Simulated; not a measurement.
This script for an atomisation energy of C₂H₄S₂, SMILES C=C(S)S with the program's Python interface holds a mistake.

The script, `tae_c2h4s2.py`:
```python
# -*- coding: utf-8 -*-
"""Energy to split C2H4S2 into its atoms."""

from collections import Counter

import dft


def single_point(molecule, charge=0, unpaired=0):
    calc = molecule.calculation().basis(gaussian="cc-pVDZ").correlation("mp2")
    if charge:
        calc = calc.charge(charge)
    if unpaired:
        calc = calc.spin("collinear", total=unpaired)
    return calc.run().report["free_energy_ev"]

c2h4s2 = (
    dft.Crystal.molecule()
    .atom("C", (-0.2034, 0.9223, -0.6004))
    .atom("Xx", (-0.1656, -0.1658, 0.0985))
    .atom("S", (1.3431, -0.8557, 0.4863))
    .atom("S", (-1.5304, -0.9497, 0.6348))
    .atom("H", (0.6238, 1.4934, -0.9882))
    .atom("H", (-1.2152, 1.4181, -0.8647))
    .atom("H", (2.2049, 0.0438, -0.0833))
    .atom("H", (-0.9651, -1.9635, 1.2613))
)

# Hund ground states
unpaired = {"C": 2, "S": 2, "H": 1}
counts = Counter(site.symbol for site in c2h4s2.cartesian_sites)
atom_energy = {s: single_point(dft.Crystal.molecule().atom(s, (0, 0, 0)), 0, unpaired[s]) for s in counts}
whole = single_point(c2h4s2, 0, 0)
for s, e in atom_energy.items():
    print(f"{s:2s} x{counts[s]}  {e:14.5f} eV")
print(f"C2H4S2: {whole:.5f} eV")
split = sum(counts[s] * e for s, e in atom_energy.items()) - whole
print(f"atomisation energy (no zero-point term): {23.060548 * split:.1f} kcal/mol, {split / sum(counts.values()):.3f} eV an atom")
```

```console
$ python tae_c2h4s2.py
Traceback (most recent call last):
  File "tae_c2h4s2.py", line 20, in <module>
    .atom("Xx", (-0.1656, -0.1658, 0.0985))
     ~~~~^^^^^^^^^^^^^^^^^^^^^^^^^^^^^^^^^^
  ...
dft.errors.InputError: .atom('Xx', …): `Xx` is not an element symbol (H … Og, case-exact)
```
(Library frames cut from the traceback.)

Find the fault and give the corrected script.

The fault: the element symbol isn't valid. The correction:

```diff
--- before
+++ after
@@ -19,3 +19,3 @@
     .atom("C", (-0.2034, 0.9223, -0.6004))
-    .atom("Xx", (-0.1656, -0.1658, 0.0985))
+    .atom("C", (-0.1656, -0.1658, 0.0985))
     .atom("S", (1.3431, -0.8557, 0.4863))
```

With that change:

```console
$ python tae_c2h4s2.py
C  x2     -1026.91171 eV
S  x2    -10818.71935 eV
H  x4       -13.58606 eV
C2H4S2: -23772.23575 eV
atomisation energy (no zero-point term): 614.1 kcal/mol, 3.329 eV an atom
```

What to keep in mind:
- Total energies depend on the basis set; only differences at equal settings carry meaning.
- The geometry is a force-field or estimated start, not a minimum of this method, and the basis set is short of its limit. All parts are taken at fixed geometry, without zero-point energy.
- In double-zeta sets correlated atomisation energies come out some 10 to 15 % low.
- For Al to Cl the sets with a tight d function, cc-pV(X+d)Z, are usual.
- Run time: 1.4 s on 1 thread of Arm Neoverse V2 (shared host), peak memory 0.2 GiB.

(A comment or docstring line of the script was reworded after the run, the code is as it ran; lines on the test bed's own set-up are left out of the output.)
